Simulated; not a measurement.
# Monolayer of MoSe2, 48 atoms

Aim: the perfect cell at several levels of theory (PBEsol, HSE06 and r²SCAN), as the reference that defects and stacks are counted from.

Program: an electronic-structure code, PAW, plane waves. These are calculated values, not measurements.

### 1 Starting point

48 atoms (16 Mo, 32 Se); a = 13.070 Å, b = 13.070 Å, c = 18.000 Å, α = 90.00°, β = 90.00°, γ = 120.00°.

Plan of the steps: (2) PBEsol single point at the Γ point alone, on 1 × data-centre GPU with 8 threads; (3) HSE06 single point at the Γ point alone, on 1 × data-centre GPU with 8 threads; (4) r²SCAN single point at the Γ point alone, on 1 × data-centre GPU with 8 threads.

### 2 Single point with PBEsol

in.yaml reads:

```yaml
crystal:
  lattice:
    - [13.069995, 0.000000, 0.000000]
    - [-6.534998, 11.318948, 0.000000]
    - [0.000000, 0.000000, 18.000000]
  atoms:
    - { symbol: Mo, position: [0.083333, 0.166667, 0.500000] }
    - { symbol: Mo, position: [0.083333, 0.416667, 0.500000] }
    - { symbol: Mo, position: [0.083333, 0.666667, 0.500000] }
    - { symbol: Mo, position: [0.083333, 0.916667, 0.500000] }
    - { symbol: Mo, position: [0.333333, 0.166667, 0.500000] }
    - { symbol: Mo, position: [0.333333, 0.416667, 0.500000] }
    - { symbol: Mo, position: [0.333333, 0.666667, 0.500000] }
    - { symbol: Mo, position: [0.333333, 0.916667, 0.500000] }
    - { symbol: Mo, position: [0.583333, 0.166667, 0.500000] }
    - { symbol: Mo, position: [0.583333, 0.416667, 0.500000] }
    - { symbol: Mo, position: [0.583333, 0.666667, 0.500000] }
    - { symbol: Mo, position: [0.583333, 0.916667, 0.500000] }
    - { symbol: Mo, position: [0.833333, 0.166667, 0.500000] }
    - { symbol: Mo, position: [0.833333, 0.416667, 0.500000] }
    - { symbol: Mo, position: [0.833333, 0.666667, 0.500000] }
    - { symbol: Mo, position: [0.833333, 0.916667, 0.500000] }
    - { symbol: Se, position: [0.166667, 0.083333, 0.592395] }
    - { symbol: Se, position: [0.166667, 0.333333, 0.592395] }
    - { symbol: Se, position: [0.166667, 0.583333, 0.592395] }
    - { symbol: Se, position: [0.166667, 0.833333, 0.592395] }
    - { symbol: Se, position: [0.416667, 0.083333, 0.592395] }
    - { symbol: Se, position: [0.416667, 0.333333, 0.592395] }
    - { symbol: Se, position: [0.416667, 0.583333, 0.592395] }
    - { symbol: Se, position: [0.416667, 0.833333, 0.592395] }
    - { symbol: Se, position: [0.666667, 0.083333, 0.592395] }
    - { symbol: Se, position: [0.666667, 0.333333, 0.592395] }
    - { symbol: Se, position: [0.666667, 0.583333, 0.592395] }
    - { symbol: Se, position: [0.666667, 0.833333, 0.592395] }
    - { symbol: Se, position: [0.916667, 0.083333, 0.592395] }
    - { symbol: Se, position: [0.916667, 0.333333, 0.592395] }
    - { symbol: Se, position: [0.916667, 0.583333, 0.592395] }
    - { symbol: Se, position: [0.916667, 0.833333, 0.592395] }
    - { symbol: Se, position: [0.166667, 0.083333, 0.407605] }
    - { symbol: Se, position: [0.166667, 0.333333, 0.407605] }
    - { symbol: Se, position: [0.166667, 0.583333, 0.407605] }
    - { symbol: Se, position: [0.166667, 0.833333, 0.407605] }
    - { symbol: Se, position: [0.416667, 0.083333, 0.407605] }
    - { symbol: Se, position: [0.416667, 0.333333, 0.407605] }
    - { symbol: Se, position: [0.416667, 0.583333, 0.407605] }
    - { symbol: Se, position: [0.416667, 0.833333, 0.407605] }
    - { symbol: Se, position: [0.666667, 0.083333, 0.407605] }
    - { symbol: Se, position: [0.666667, 0.333333, 0.407605] }
    - { symbol: Se, position: [0.666667, 0.583333, 0.407605] }
    - { symbol: Se, position: [0.666667, 0.833333, 0.407605] }
    - { symbol: Se, position: [0.916667, 0.083333, 0.407605] }
    - { symbol: Se, position: [0.916667, 0.333333, 0.407605] }
    - { symbol: Se, position: [0.916667, 0.583333, 0.407605] }
    - { symbol: Se, position: [0.916667, 0.833333, 0.407605] }
kpoints:
  mp_grid: { grid: [1, 1, 1] }
hamiltonian:
  xc: pbesol
scf:
  occupations: { method: fermi_dirac, width: 0.01 }
output:
  forces: true
  eigenvalues: true
  stress: true
  populations: true
  eigenstates: { kpoints: [[0, 0, 0]], e_range: [-6.0, 6.0], localisation: true }
```

Output:

```text
Pseudopotentials: kind: paw
Functional definition: PBEsol
  exchange = pbesol_x
  correlation = pbesol_c
Crystal: 48 atoms, lattice volume = 2662.895 Å³
Basis set: ecut = 420 eV, 51997 PW (Γ), exchange–correlation on 180×180×250 points (8 copies of the dense FFT grid, shifted against one another)
Bands: 442, of which v1, the nominal top of the filled ones, is band 368 counted from 1 (367 counted from 0)
Symmetry: 192 space group operations
Space group: P-6m2 (ITA 187), of the structure as read, at distance tolerance 1.4e-4 Å
k-points: 1
Non-local potential: Mo, projectors of the file, l = 0: 3, l = 1: 2, l = 2: 2, l = 3: 1
Non-local potential: Se, projectors of the file, l = 0: 2, l = 1: 2, l = 2: 3, l = 3: 1
PAW form: soft (Blöchl's): semilocal exchange-correlation on the pseudo side does not see the compensation charge
PAW frozen core: Mo, regenerated for the run's functional, and the local potential with it (the file was generated under x = pbe(κ = 0.804, μ = 0.2195149727645171), c = pbe(β = 0.06672455060314922))
PAW frozen core: Se, regenerated for the run's functional, and the local potential with it (the file was generated under x = pbe(κ = 0.804, μ = 0.2195149727645171), c = pbe(β = 0.06672455060314922))
PAW one-centre angular grid: Mo, 590 points (default); XC on 64 Gauss nodes
PAW one-centre angular grid: Se, 590 points (default); XC on 64 Gauss nodes
Initial density: superposition of atomic densities (neutral atoms: chi_scale 0, normalization atom), corrected by the library's trained network
Initial wavefunctions: pseudopotential atomic-orbital guess
Functional: x = pbesol(κ = 0.804, μ = 0.12345679012345678), c = pbesol(β = 0.046)
SCF iter   1: F=—  HF=-251968.828136 eV  |F-HF|=—  |Δ(HF+E_count)|=         —  Δρ=3.41e-3  dr2=1.42e-1  ethr=1.77e-3  ⟨swp⟩=7.0  Hψ=1663  notcnv=0  defer=12
preconditioner: auto → Resta (q_TF=auto, 2.202 Å⁻¹)  ε∞=3.2  [insulator: Δε(μ)=2.191 eV  Ē_g=8.229 eV  σ=0.010 eV  W_gap=1.00  n_scr=486 (ndim 8)  ℏωp=12.2 eV  f_vac=0.628  D(μ)=0.00/eV (n_scr^D=0)  ε∞_Penn≈3.2  vacuum switching on, ρ_ref=4.9e-3 e/Å³]
SCF iter   2: F=—  HF=-251968.841785 eV  |F-HF|=—  |Δ(HF+E_count)|=   1.36e-2  Δρ=1.79e-3  dr2=3.33e-2  ethr=1.93e-5  ⟨swp⟩=3.0  Hψ=815  notcnv=0  defer=59
SCF iter   3: F=—  HF=-251968.869209 eV  |F-HF|=—  |Δ(HF+E_count)|=   2.74e-2  Δρ=3.45e-4  dr2=2.94e-3  ethr=4.52e-6  ⟨swp⟩=2.0  Hψ=510  notcnv=0  defer=59
SCF iter   4: F=—  HF=-251968.871859 eV  |F-HF|=—  |Δ(HF+E_count)|=   2.65e-3  Δρ=2.59e-4  dr2=5.07e-3  ethr=3.99e-7  ⟨swp⟩=4.0  Hψ=891  notcnv=0  defer=59
SCF iter   5: F=—  HF=-251968.871819 eV  |F-HF|=—  |Δ(HF+E_count)|=   3.95e-5  Δρ=4.24e-5  dr2=5.88e-5  ethr=3.99e-7  ⟨swp⟩=2.0  Hψ=495  notcnv=0  defer=59
SCF iter   6: F=—  HF=-251968.869974 eV  |F-HF|=—  |Δ(HF+E_count)|=   1.85e-3  Δρ=1.00e-5  dr2=4.28e-6  ethr=7.99e-9  ⟨swp⟩=3.0  Hψ=879  notcnv=0  defer=59
SCF iter   7: F=—  HF=-251968.869977 eV  |F-HF|=—  |Δ(HF+E_count)|=   2.75e-6  Δρ=3.44e-6  dr2=5.39e-7  ethr=5.82e-10  ⟨swp⟩=2.0  Hψ=735  notcnv=0  defer=59
SCF iter   8: F=-251968.869977 eV  HF=-251968.869977 eV  |F-HF|=1.19e-7  |Δ(HF+E_count)|=   4.31e-7  Δρ=1.10e-6  dr2=4.91e-8  ethr=1.36e-11  ⟨swp⟩=14.0  Hψ=2134  notcnv=0
SCF 1 converged in 8 iterations: F = -251968.869977 eV  dr2 = 4.91e-8
NSCF: frozen V_eff on 1 k-points
SCF converged after 8 iterations
Free energy (F): -251968.869977 eV
Harris-Foulkes:  -251968.869977 eV  (|F-HF|=1.19e-7)
Internal energy: -251968.869977 eV  (E = F + TS)
E sigma→0 (E₀):  -251968.869977 eV
Fermi energy:    1.695276 eV
--- Per-component energies (eV) ---
  E_band       = -21185.597969
  E_kinetic    = 10882.657191
  E_local      = -596737.282497  (includes V_loc(G=0)·N_el)
  E_nonlocal   = -16638.376088
  E_hartree    = 291742.117704
  E_xc         = -6242.259626
  E_vxc        = -6816.440423  (∫ρ·V_xc dr)
  E_paw        = -110076.873137  (= ΣΔE_a)
  E_vpaw       = 4639.747824  (= ΣTr[D̂ρ^β])
  E_aug_tail   = -0.018663  (compensation charges beyond the density's cutoff)
  E_ewald      = 175065.545935
  E_core_change = 35.619203  (= ΣΔE_core)
  E_smearing   = -0.000000  (= −TS)
  E_closure    = -0.000000  (closes the sum)
  Σ components = -251968.869977   (vs F -251968.869977, Δ=0.00e0)
--- Forces (eV/Å), atoms counted from 1 ---
  atom   1  Mo     0.00000000     0.00000000    -0.00000000
  atom   2  Mo     0.00000000    -0.00000000    -0.00000000
  atom   3  Mo    -0.00000000    -0.00000000    -0.00000000
  atom   4  Mo     0.00000000    -0.00000000    -0.00000000
  atom   5  Mo     0.00000000    -0.00000000    -0.00000000
  atom   6  Mo     0.00000000     0.00000000    -0.00000000
  atom   7  Mo     0.00000000    -0.00000000    -0.00000000
  atom   8  Mo    -0.00000000    -0.00000000    -0.00000000
  atom   9  Mo     0.00000000     0.00000000    -0.00000000
  atom  10  Mo     0.00000000     0.00000000    -0.00000000
  atom  11  Mo     0.00000000     0.00000000    -0.00000000
  atom  12  Mo    -0.00000000     0.00000000    -0.00000000
  atom  13  Mo    -0.00000000     0.00000000    -0.00000000
  atom  14  Mo     0.00000000    -0.00000000    -0.00000000
  atom  15  Mo    -0.00000000    -0.00000000    -0.00000000
  atom  16  Mo     0.00000000    -0.00000000    -0.00000000
  atom  17  Se    -0.00000000     0.00000000    -0.02910497
  atom  18  Se    -0.00000000    -0.00000000    -0.02910497
  atom  19  Se    -0.00000000     0.00000000    -0.02910497
  atom  20  Se    -0.00000000     0.00000000    -0.02910497
  atom  21  Se    -0.00000000     0.00000000    -0.02910497
  atom  22  Se    -0.00000000    -0.00000000    -0.02910497
  atom  23  Se    -0.00000000    -0.00000000    -0.02910497
  atom  24  Se    -0.00000000    -0.00000000    -0.02910497
  atom  25  Se    -0.00000000     0.00000000    -0.02910497
  atom  26  Se    -0.00000000    -0.00000000    -0.02910497
  atom  27  Se    -0.00000000     0.00000000    -0.02910497
  atom  28  Se    -0.00000000     0.00000000    -0.02910497
  atom  29  Se    -0.00000000     0.00000000    -0.02910497
  atom  30  Se    -0.00000000     0.00000000    -0.02910497
  atom  31  Se    -0.00000000     0.00000000    -0.02910497
  atom  32  Se    -0.00000000    -0.00000000    -0.02910497
  atom  33  Se     0.00000000     0.00000000     0.02910497
  atom  34  Se     0.00000000    -0.00000000     0.02910497
  atom  35  Se     0.00000000    -0.00000000     0.02910497
  atom  36  Se     0.00000000     0.00000000     0.02910497
  atom  37  Se     0.00000000     0.00000000     0.02910497
  atom  38  Se     0.00000000     0.00000000     0.02910497
  atom  39  Se     0.00000000     0.00000000     0.02910497
  atom  40  Se     0.00000000     0.00000000     0.02910497
  atom  41  Se     0.00000000    -0.00000000     0.02910497
  atom  42  Se     0.00000000    -0.00000000     0.02910497
  atom  43  Se     0.00000000     0.00000000     0.02910497
  atom  44  Se     0.00000000    -0.00000000     0.02910497
  atom  45  Se     0.00000000    -0.00000000     0.02910497
  atom  46  Se     0.00000000    -0.00000000     0.02910497
  atom  47  Se     0.00000000    -0.00000000     0.02910497
  atom  48  Se     0.00000000     0.00000000     0.02910497
  max |Σ_I F_I| component: 3.82e-17 eV/Å
--- Stress (GPa, compression-positive) ---
       -0.093285      -0.000000      -0.000000
        0.000000      -0.093285       0.000000
       -0.000000       0.000000      -0.093165
  P = ⅓ Tr σ = -0.0932 GPa (-0.932 kbar)
--- Band table (eV) ---
  k-point 0: bands = [... 356 lower levels ..., "0.2127", "0.2127", "0.3650", "0.3650", "0.3650", "0.5359", "0.5359", "0.5359", "0.5359", "0.5359", "0.5359", "0.6048", "2.8036", "2.8036", "2.8036", "2.8036", "2.8036", "2.8036", "2.8779", "2.8779", "2.8779", "2.8779", "2.8779", "2.8779", ... 62 higher levels ...]
--- Löwdin populations: 48 sites ---
  site symbol       q [e]
     0     Mo     13.7784
     1     Mo     13.7784
     2     Mo     13.7784
     3     Mo     13.7784
     4     Mo     13.7784
     5     Mo     13.7784
     6     Mo     13.7784
     7     Mo     13.7784
     8     Mo     13.7784
     9     Mo     13.7784
    10     Mo     13.7784
    11     Mo     13.7784
    12     Mo     13.7784
    13     Mo     13.7784
    14     Mo     13.7784
    15     Mo     13.7784
    16     Se     16.0224
    17     Se     16.0224
    18     Se     16.0224
    19     Se     16.0224
    20     Se     16.0224
    21     Se     16.0224
    22     Se     16.0224
    23     Se     16.0224
    24     Se     16.0224
    25     Se     16.0224
    26     Se     16.0224
    27     Se     16.0224
    28     Se     16.0224
    29     Se     16.0224
    30     Se     16.0224
    31     Se     16.0224
    32     Se     16.0224
    33     Se     16.0224
    34     Se     16.0224
    35     Se     16.0224
    36     Se     16.0224
    37     Se     16.0224
    38     Se     16.0224
    39     Se     16.0224
    40     Se     16.0224
    41     Se     16.0224
    42     Se     16.0224
    43     Se     16.0224
    44     Se     16.0224
    45     Se     16.0224
    46     Se     16.0224
    47     Se     16.0224
  spilling = 0.003845 (of n_electrons = 736.000000)
```

Wall time 4.7 s (1 × data-centre GPU with 8 threads, shared host); peak host memory 2.9 GiB.

At the Γ point alone the filled levels end at 0.605 eV and the empty ones begin at 2.804 eV, a spacing of 2.20 eV.

Frontier states and how far they spread:

| level (eV) | spin | filling | atoms sharing it | main element | its share | largest atom |
| --- | --- | --- | --- | --- | --- | --- |
| -0.07 | both | 2.00 | 22.4 | Mo | 0.70 | – |
| 0.00 | both | 2.00 | 34.3 | Mo | 0.63 | – |
| 2.20 | both | 0.00 | 31.8 | Mo | 0.53 | – |
| 2.20 | both | 0.00 | 31.9 | Mo | 0.53 | – |
| 2.20 | both | 0.00 | 31.9 | Mo | 0.53 | – |
| 2.20 | both | 0.00 | 32.2 | Mo | 0.53 | – |
| 2.20 | both | 0.00 | 33.1 | Mo | 0.53 | – |
| 2.20 | both | 0.00 | 33.4 | Mo | 0.53 | – |

Planar mean of the electrostatic potential energy along c, from the vacuum level:

z (Å), v (eV) and a bar:
```
     0.00       0.00 ##############################
     0.29       0.00 ##############################
     0.58       0.00 ##############################
     0.86       0.00 ##############################
     1.15       0.00 ##############################
     1.58       0.00 ##############################
     1.87       0.00 ##############################
     2.16       0.00 ##############################
     2.45       0.00 ##############################
     2.74       0.00 ##############################
     3.02       0.00 ##############################
     3.31       0.00 ##############################
     3.60       0.00 ##############################
     3.89       0.00 ##############################
     4.18       0.00 ##############################
     4.61      -0.02 ##############################
     4.90      -0.04 ##############################
     5.18      -0.08 ##############################
     5.47      -0.20 ##############################
     5.76      -0.47 #############################
     6.05      -1.14 ############################
     6.34      -2.80 ##########################
     6.62      -6.51 #####################
     6.91      -9.02 ##################
     7.20      -9.89 #################
     7.63     -10.40 ################
     7.92     -10.65 ################
     8.21     -11.43 ###############
     8.50     -15.97 #########
     8.78     -21.05 ##
     9.07     -22.29 
     9.36     -18.81 #####
     9.65     -13.22 ############
     9.94     -10.78 ###############
    10.22     -10.55 ################
    10.66     -10.10 ################
    10.94      -9.57 #################
    11.23      -8.07 ###################
    11.52      -4.51 ########################
    11.81      -1.76 ############################
    12.10      -0.73 #############################
    12.38      -0.30 ##############################
    12.67      -0.13 ##############################
    12.96      -0.05 ##############################
    13.25      -0.02 ##############################
    13.68      -0.01 ##############################
    13.97       0.00 ##############################
    14.26       0.00 ##############################
    14.54       0.00 ##############################
    14.83       0.00 ##############################
    15.12       0.00 ##############################
    15.41       0.00 ##############################
    15.70       0.00 ##############################
    15.98       0.00 ##############################
    16.27       0.00 ##############################
    16.70       0.00 ##############################
    16.99       0.00 ##############################
    17.28       0.00 ##############################
    17.57       0.00 ##############################
    17.86       0.00 ##############################
```

The top filled level lies 5.67 eV and the lowest empty level 3.47 eV below the vacuum level.

[end of part 1 of 3]
